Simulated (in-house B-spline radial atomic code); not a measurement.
# Dy¹¹⁺: excited configurations

How much energy does it take to promote electrons of Dy¹¹⁺ to other shells? Each configuration is solved by itself and compared with the reference.

Program: in-house B-spline radial atomic code version 1. Level of theory: Dirac-Hartree-Fock, average of configuration, Fermi nucleus, basis-set limit. These are calculated values, not measurements, unless marked.

**1. The atom as given**

```
element       : dysprosium (Z = 66)
charge        : +11
electrons     : 55
configuration : [Kr] 4d10 4f7 5s2
Hamiltonian   : Dirac-Coulomb
nucleus       : Fermi, rms radius 5.222 fm
```

Outer shells as boxes (Hund's rule):

[Kr] 4d10 4f7 5s2
```
[Kr] core
4d [↑↓][↑↓][↑↓][↑↓][↑↓]
4f [↑ ][↑ ][↑ ][↑ ][↑ ][↑ ][↑ ]
5s [↑↓]
```

The boxes draw the filling by Hund's rule, which heavy ions in jj coupling don't follow; these runs average over all states of the configuration.

Input settings:

```ini
Z = 66
electrons = 55.0
configuration = [Kr] 4d10 4f7 5s2
hamiltonian = dirac
method = hf
spin_polarised = False
nucleus = fermi
rms_radius = 5.2218
mass_number = 164
atomic_mass = 163.929180819
speed_of_light = 137.035999084
```

The reference is known from an earlier run: -12126.777820 hartree in all. Up to eight levels, counted from the top:

| orbital | occupation | energy (eV) | <r> (bohr) |
| --- | --- | --- | --- |
| 4s1/2 | 2 | -637.77 | 0.5266 |
| 4p1/2 | 2 | -554.60 | 0.5376 |
| 4p3/2 | 4 | -515.65 | 0.5648 |
| 4d3/2 | 4 | -378.13 | 0.5901 |
| 4d5/2 | 6 | -370.87 | 0.5999 |
| 5s1/2 | 2 | -223.20 | 1.145 |
| 4f5/2 | 3 | -209.70 | 0.6701 |
| 4f7/2 | 4 | -208.61 | 0.6754 |

**2. [Kr] 4d9 4f7 5s2 5d1**

The settings differ from step 1 so:

```diff
@@ -2,3 +2,3 @@
 electrons = 55.0
-configuration = [Kr] 4d10 4f7 5s2
+configuration = [Kr] 4d9 4f7 5s2 5d1
 hamiltonian = dirac
```

Results of the run (chosen fields of its result record, rounded):

```text
{
  "status": "converged",
  "scf [iteration, energy, orbital gradient]": [
    [1, -12046.6969559, 2.19],
    [2, -12096.2573669, 1.38],
    [3, -12116.939666, 0.358],
    [4, -12118.6716465, 0.116],
    [5, -12118.7527594, 0.0489],
    [6, -12118.7854291, 0.00471],
    [7, -12118.7854977, 0.000459],
    [8, -12118.7854985, 6.72e-05],
    [9, -12118.7854986, 3.53e-06],
    [10, -12118.7854986, 1.9e-07]
  ],
  "energy [hartree]": {"total": -12118.7854986, "kinetic": 13293.4342729, "nuclear": -29451.0657694, "coulomb": 4286.39843058, "exact_exchange": -247.552432662},
  "breit [hartree]": {"gaunt": 12.87245, "retardation": -1.354785, "frequency_dependence": -0.1844657},
  "qed [hartree]": {"self_energy": 9.102537, "uehling": -1.513937, "wichmann_kroll": 0.05026688},
  "recoil [hartree]": 0.0259891,
  "total_with_corrections [hartree]": -12099.7874412,
  "orbitals [hartree, bohr; first row names the columns]": [
    ["name", "occ", "eps", "<r>"],
    ["1s1/2", 2.0, -1996.7448, 0.021114],
    ["2s1/2", 2.0, -343.8153, 0.089136],
    ["2p1/2", 2.0, -326.60708, 0.074457],
    ["2p3/2", 4.0, -297.11991, 0.08147],
    ["3s1/2", 2.0, -84.772481, 0.23321],
    ["3p1/2", 2.0, -77.262172, 0.22331],
    ["3p3/2", 4.0, -71.017097, 0.2364],
    ["3d3/2", 4.0, -58.315394, 0.2095],
    ["3d5/2", 6.0, -56.968666, 0.2136],
    ["4s1/2", 2.0, -23.903591, 0.52466],
    ["4p1/2", 2.0, -20.823671, 0.53514],
    ["4p3/2", 4.0, -19.378181, 0.56198],
    ["4d3/2", 3.6, -14.365135, 0.58463],
    ["4d5/2", 5.4, -14.09489, 0.59402],
    ["4f5/2", 3.0, -8.120972, 0.65338],
    ["4f7/2", 4.0, -8.0790068, 0.65825],
    ["5s1/2", 2.0, -8.4179545, 1.1291],
    ["5d3/2", 0.4, -5.6360653, 1.4181],
    ["5d5/2", 0.6, -5.5847444, 1.4326]
  ],
  "sum_r [bohr^k]": {"-1": 446.2429, "1": 22.63149, "2": 16.10089},
  "energy_minus_base [hartree]": 7.99232122,
  "energy_minus_base_with_corrections [hartree]": 7.98754872
}
```

Run time: 1.5 s. Hardware: 1 thread, shared host.

energy_minus_base is the energy less that of the reference run.

**3. Configuration [Kr] 4d10 4f6 5s2 9d1**

The settings differ from step 2 so:

```diff
@@ -2,3 +2,3 @@
 electrons = 55.0
-configuration = [Kr] 4d9 4f7 5s2 5d1
+configuration = [Kr] 4d10 4f6 5s2 9d1
 hamiltonian = dirac
```

Main fields:

```text
{
  "status": "converged",
  "scf [iteration, energy, orbital gradient]": [
    [1, -12050.6941472, 2.17],
    [2, -12101.8962183, 1.22],
    [3, -12118.8146649, 0.342],
    [4, -12120.3149875, 0.117],
    [5, -12120.3970759, 0.0473],
    [6, -12120.4270472, 0.00302],
    [7, -12120.4270911, 0.00048],
    [8, -12120.4270919, 5.17e-05],
    [9, -12120.427092, 2.74e-06],
    [10, -12120.427092, 1.55e-07]
  ],
  "energy [hartree]": {"total": -12120.427092, "kinetic": 13295.2793424, "nuclear": -29429.2289446, "coulomb": 4262.30077234, "exact_exchange": -248.778262128},
  "breit [hartree]": {"gaunt": 12.88305, "retardation": -1.356283, "frequency_dependence": -0.1844497},
  "qed [hartree]": {"self_energy": 9.102528, "uehling": -1.513914, "wichmann_kroll": 0.0502661},
  "recoil [hartree]": 0.02598527,
  "total_with_corrections [hartree]": -12101.4199144,
  "orbitals [hartree, bohr; first row names the columns]": [
    ["name", "occ", "eps", "<r>"],
    ["1s1/2", 2.0, -1997.0734, 0.021114],
    ["2s1/2", 2.0, -344.18374, 0.089145],
    ["2p1/2", 2.0, -326.9648, 0.074466],
    ["2p3/2", 4.0, -297.48348, 0.081482],
    ["3s1/2", 2.0, -85.253243, 0.23327],
    ["3p1/2", 2.0, -77.735768, 0.22339],
    ["3p3/2", 4.0, -71.495766, 0.23649],
    ["3d3/2", 4.0, -58.781087, 0.20932],
    ["3d5/2", 6.0, -57.436461, 0.21341],
    ["4s1/2", 2.0, -24.437672, 0.5247],
    ["4p1/2", 2.0, -21.369307, 0.53516],
    ["4p3/2", 4.0, -19.923046, 0.5619],
    ["4d3/2", 4.0, -14.841297, 0.58496],
    ["4d5/2", 6.0, -14.570067, 0.59437],
    ["4f5/2", 2.5714, -8.65173, 0.65038],
    ["4f7/2", 3.4286, -8.6096722, 0.6552],
    ["5s1/2", 2.0, -8.8732306, 1.1206],
    ["9d3/2", 0.4, -1.2211367, 7.1546],
    ["9d5/2", 0.6, -1.2163763, 7.1835]
  ],
  "sum_r [bohr^k]": {"-1": 445.9121, "1": 28.27768, "2": 71.0882},
  "energy_minus_base [hartree]": 6.35072781,
  "energy_minus_base_with_corrections [hartree]": 6.35507549
}
```

Run time: 1.5 s. Hardware: 1 thread, shared host.

**4. Run with [Kr] 4d10 4f6 5s2 6f1**

The settings differ from step 3 so:

```diff
@@ -2,3 +2,3 @@
 electrons = 55.0
-configuration = [Kr] 4d10 4f6 5s2 9d1
+configuration = [Kr] 4d10 4f6 5s2 6f1
 hamiltonian = dirac
```

Main fields:

```text
{
  "status": "converged",
  "scf [iteration, energy, orbital gradient]": [
    [1, -12052.3625374, 2.16],
    [2, -12103.6308867, 1.21],
    [3, -12120.1782027, 0.342],
    [4, -12121.666201, 0.117],
    [5, -12121.7551897, 0.0476],
    [6, -12121.7835, 0.00296],
    [7, -12121.7835512, 0.000458],
    [8, -12121.7835522, 3.56e-05],
    [9, -12121.7835522, 2.05e-06],
    [10, -12121.7835522, 1.18e-07]
  ],
  "energy [hartree]": {"total": -12121.7835522, "kinetic": 13296.6039033, "nuclear": -29444.1447328, "coulomb": 4274.56302554, "exact_exchange": -248.805748347},
  "breit [hartree]": {"gaunt": 12.88264, "retardation": -1.356236, "frequency_dependence": -0.1844457},
  "qed [hartree]": {"self_energy": 9.102425, "uehling": -1.513901, "wichmann_kroll": 0.05026567},
  "recoil [hartree]": 0.02598806,
  "total_with_corrections [hartree]": -12102.7768169,
  "orbitals [hartree, bohr; first row names the columns]": [
    ["name", "occ", "eps", "<r>"],
    ["1s1/2", 2.0, -1996.8466, 0.021114],
    ["2s1/2", 2.0, -343.95389, 0.089145],
    ["2p1/2", 2.0, -326.73566, 0.074466],
    ["2p3/2", 4.0, -297.25399, 0.081481],
    ["3s1/2", 2.0, -85.019831, 0.23327],
    ["3p1/2", 2.0, -77.502655, 0.22339],
    ["3p3/2", 4.0, -71.262739, 0.23649],
    ["3d3/2", 4.0, -58.548414, 0.20932],
    ["3d5/2", 6.0, -57.203757, 0.21341],
    ["4s1/2", 2.0, -24.212382, 0.52481],
    ["4p1/2", 2.0, -21.144552, 0.5353],
    ["4p3/2", 4.0, -19.699223, 0.56206],
    ["4d3/2", 4.0, -14.618331, 0.58525],
    ["4d5/2", 6.0, -14.347376, 0.59468],
    ["4f5/2", 2.5714, -8.4314505, 0.65092],
    ["4f7/2", 3.4286, -8.3895528, 0.65575],
    ["5s1/2", 2.0, -8.6686595, 1.1226],
    ["6f5/2", 0.42857, -2.5778245, 3.0111],
    ["6f7/2", 0.57143, -2.5733408, 3.0169]
  ],
  "sum_r [bohr^k]": {"-1": 446.1381, "1": 24.13158, "2": 23.93708},
  "energy_minus_base [hartree]": 4.99426756,
  "energy_minus_base_with_corrections [hartree]": 4.99817299
}
```

Run time: 1.4 s. Hardware: 1 thread, shared host.

**5. Run with [Kr] 4d10 4f6 5s2 5g1**

The settings differ from step 4 so:

```diff
@@ -2,3 +2,3 @@
 electrons = 55.0
-configuration = [Kr] 4d10 4f6 5s2 6f1
+configuration = [Kr] 4d10 4f6 5s2 5g1
 hamiltonian = dirac
```

Main fields:

```text
{
  "status": "converged",
  "scf [iteration, energy, orbital gradient]": [
    [1, -12052.4747066, 2.17],
    [2, -12102.7119189, 1.22],
    [3, -12120.5455665, 0.336],
    [4, -12122.0391977, 0.111],
    [5, -12122.1209657, 0.0457],
    [6, -12122.1495305, 0.00282],
    [7, -12122.1495722, 0.000435],
    [8, -12122.149573, 5.07e-05],
    [9, -12122.149573, 1.89e-06],
    [10, -12122.149573, 8.27e-08]
  ],
  "energy [hartree]": {"total": -12122.149573, "kinetic": 13296.9924969, "nuclear": -29449.6811087, "coulomb": 4279.32143904, "exact_exchange": -248.782400267},
  "breit [hartree]": {"gaunt": 12.88278, "retardation": -1.356241, "frequency_dependence": -0.1844526},
  "qed [hartree]": {"self_energy": 9.102489, "uehling": -1.513908, "wichmann_kroll": 0.05026591},
  "recoil [hartree]": 0.02599084,
  "total_with_corrections [hartree]": -12103.1426515,
  "orbitals [hartree, bohr; first row names the columns]": [
    ["name", "occ", "eps", "<r>"],
    ["1s1/2", 2.0, -1996.7633, 0.021114],
    ["2s1/2", 2.0, -343.87298, 0.089145],
    ["2p1/2", 2.0, -326.65426, 0.074466],
    ["2p3/2", 4.0, -297.17284, 0.081482],
    ["3s1/2", 2.0, -84.939705, 0.23327],
    ["3p1/2", 2.0, -77.422475, 0.22338],
    ["3p3/2", 4.0, -71.182222, 0.23648],
    ["3d3/2", 4.0, -58.46799, 0.20931],
    ["3d5/2", 6.0, -57.123281, 0.2134],
    ["4s1/2", 2.0, -24.119086, 0.52467],
    ["4p1/2", 2.0, -21.050765, 0.53512],
    ["4p3/2", 4.0, -19.604224, 0.56186],
    ["4d3/2", 4.0, -14.522428, 0.58495],
    ["4d5/2", 6.0, -14.251127, 0.59437],
    ["4f5/2", 2.5714, -8.3338609, 0.6508],
    ["4f7/2", 3.4286, -8.2918139, 0.65564],
    ["5s1/2", 2.0, -8.5600492, 1.1229],
    ["5g7/2", 0.44444, -2.9409101, 2.1797],
    ["5g9/2", 0.55556, -2.9411176, 2.1793]
  ],
  "sum_r [bohr^k]": {"-1": 446.2219, "1": 23.29183, "2": 18.88549},
  "energy_minus_base [hartree]": 4.62824681,
  "energy_minus_base_with_corrections [hartree]": 4.63233841
}
```

It took 1.6 s on 1 thread, shared host.

**6. [Kr] 4d10 4f6 5s2 9s1**

The settings differ from step 5 so:

```diff
@@ -2,3 +2,3 @@
 electrons = 55.0
-configuration = [Kr] 4d10 4f6 5s2 5g1
+configuration = [Kr] 4d10 4f6 5s2 9s1
 hamiltonian = dirac
```

Main fields:

```text
{
  "status": "converged",
  "scf [iteration, energy, orbital gradient]": [
    [1, -12050.9074128, 2.17],
    [2, -12102.3204598, 1.22],
    [3, -12119.0615685, 0.344],
    [4, -12120.5550712, 0.115],
    [5, -12120.6373774, 0.0472],
    [6, -12120.6672177, 0.0029],
    [7, -12120.667254, 0.000268],
    [8, -12120.6672543, 2.94e-05],
    [9, -12120.6672543, 1.11e-06],
    [10, -12120.6672543, 3.23e-08]
  ],
  "energy [hartree]": {"total": -12120.6672543, "kinetic": 13295.5895727, "nuclear": -29431.0013045, "coulomb": 4263.52668252, "exact_exchange": -248.782205054},
  "breit [hartree]": {"gaunt": 12.88327, "retardation": -1.356292, "frequency_dependence": -0.1844445},
  "qed [hartree]": {"self_energy": 9.102943, "uehling": -1.513979, "wichmann_kroll": 0.05026822},
  "recoil [hartree]": 0.02598669,
  "total_with_corrections [hartree]": -12101.6595048,
  "orbitals [hartree, bohr; first row names the columns]": [
    ["name", "occ", "eps", "<r>"],
    ["1s1/2", 2.0, -1997.0496, 0.021114],
    ["2s1/2", 2.0, -344.1618, 0.089145],
    ["2p1/2", 2.0, -326.94233, 0.074466],
    ["2p3/2", 4.0, -297.46108, 0.081482],
    ["3s1/2", 2.0, -85.231274, 0.23327],
    ["3p1/2", 2.0, -77.713328, 0.22339],
    ["3p3/2", 4.0, -71.473287, 0.23648],
    ["3d3/2", 4.0, -58.758489, 0.20932],
    ["3d5/2", 6.0, -57.41385, 0.21341],
    ["4s1/2", 2.0, -24.415671, 0.52467],
    ["4p1/2", 2.0, -21.346557, 0.53516],
    ["4p3/2", 4.0, -19.900314, 0.5619],
    ["4d3/2", 4.0, -14.818256, 0.58497],
    ["4d5/2", 6.0, -14.547029, 0.59439],
    ["4f5/2", 2.5714, -8.6288253, 0.6504],
    ["4f7/2", 3.4286, -8.5867692, 0.65521],
    ["5s1/2", 2.0, -8.8517435, 1.1205],
    ["9s1/2", 1.0, -1.4584438, 6.1955]
  ],
  "sum_r [bohr^k]": {"-1": 445.9389, "1": 27.30127, "2": 56.30494},
  "energy_minus_base [hartree]": 6.11056544,
  "energy_minus_base_with_corrections [hartree]": 6.11548508
}
```

Run time: 1.4 s. Hardware: 1 thread, shared host.

Radial density 4πr²n(r) and radial functions P(r) = rR(r):

| r (bohr) | 4πr²n | 4f7/2 | 9s1/2 |
| --- | --- | --- | --- |
| 0.00258 | 20.34 | 0.0000 | 0.0279 |
| 0.00415 | 38.05 | 0.0000 | 0.0375 |
| 0.00667 | 62.78 | 0.0000 | 0.0461 |
| 0.0107 | 85.42 | 0.0001 | 0.0479 |
| 0.0173 | 89.40 | 0.0003 | 0.0324 |
| 0.0278 | 79.92 | 0.0017 | -0.0093 |
| 0.0447 | 98.86 | 0.0089 | -0.0633 |
| 0.0720 | 115.8 | 0.0405 | -0.0662 |
| 0.116 | 89.08 | 0.1530 | 0.0392 |
| 0.186 | 104.5 | 0.4420 | 0.1066 |
| 0.300 | 52.41 | 0.9245 | -0.0741 |
| 0.482 | 53.22 | 1.2578 | -0.1109 |
| 0.776 | 24.52 | 1.0213 | 0.2046 |
| 1.25 | 3.989 | 0.4240 | -0.1019 |
| 2.01 | 0.1487 | 0.0603 | -0.0302 |
| 3.23 | 0.003759 | 0.0014 | 0.0603 |
| 5.20 | 2.182e-05 | 0.0000 | 0.0041 |
| 8.37 | 0.1274 | 0.0000 | 0.3570 |
| 13.5 | 1.620e-05 | 0.0000 | 0.0040 |
| 21.7 | 7.130e-10 | 0.0000 | 0.0000 |

Clear maxima of the radial density (full grid of the record): 0.014, 0.072, 0.19, 0.48, 4.1, 6.6 bohr.

X-ray form factor of the spherical density:

| sinθ/λ (1/Å) | f (electrons) |
| --- | --- |
| 0 | 55.000 |
| 0.1 | 52.988 |
| 0.2 | 50.287 |
| 0.3 | 46.357 |
| 0.4 | 41.830 |
| 0.6 | 33.163 |
| 0.8 | 26.411 |
| 1 | 21.729 |
| 1.4 | 16.556 |
| 1.8 | 13.516 |
| 2.5 | 9.132 |
| 4 | 4.994 |
| 6 | 3.231 |

**7. All configurations in order**

| net move | configuration | energy above the reference (eV) | with Breit, QED, recoil (eV) | largest <r> (bohr) |
| --- | --- | --- | --- | --- |
| 4f → 5g | [Kr] 4d10 4f6 5s2 5g1 | 125.94 | 126.05 | 2.18 |
| 4f → 6f | [Kr] 4d10 4f6 5s2 6f1 | 135.90 | 136.01 | 3.02 |
| 4f → 9s | [Kr] 4d10 4f6 5s2 9s1 | 166.28 | 166.41 | 6.20 |
| 4f → 9d | [Kr] 4d10 4f6 5s2 9d1 | 172.81 | 172.93 | 7.18 |
| 4d → 5d | [Kr] 4d9 4f7 5s2 5d1 | 217.48 | 217.35 | 1.43 |

Quantum defects of the promoted electron, δ = n − ζ/√(−2ε) with ζ = 12 and ε its orbital energy in hartree:

| promotion | δ |
| --- | --- |
| 4f → 6f | 0.712 |
| 4f → 9s | 1.974 |
| 4f → 9d | 1.312 |

**Reading.** At the bottom stands 4f → 5g (125.94 eV), at the top 4d → 5d (217.48 eV). 1 of them lies more than 2 % above the ionisation threshold that Koopmans' theorem gives (208.61 eV), where such states can decay by emitting an electron. Of those tabulated, the defect is largest for 9s (1.97) and least for 6f (0.71): low angular momentum penetrates the core, high angular momentum stays outside it. Two partly filled shells share a symmetry and can mix in the average, which may lower the energy, for: 4f → 6f; 4d → 5d. These are averages over configurations, without correlation, not spectroscopic levels.
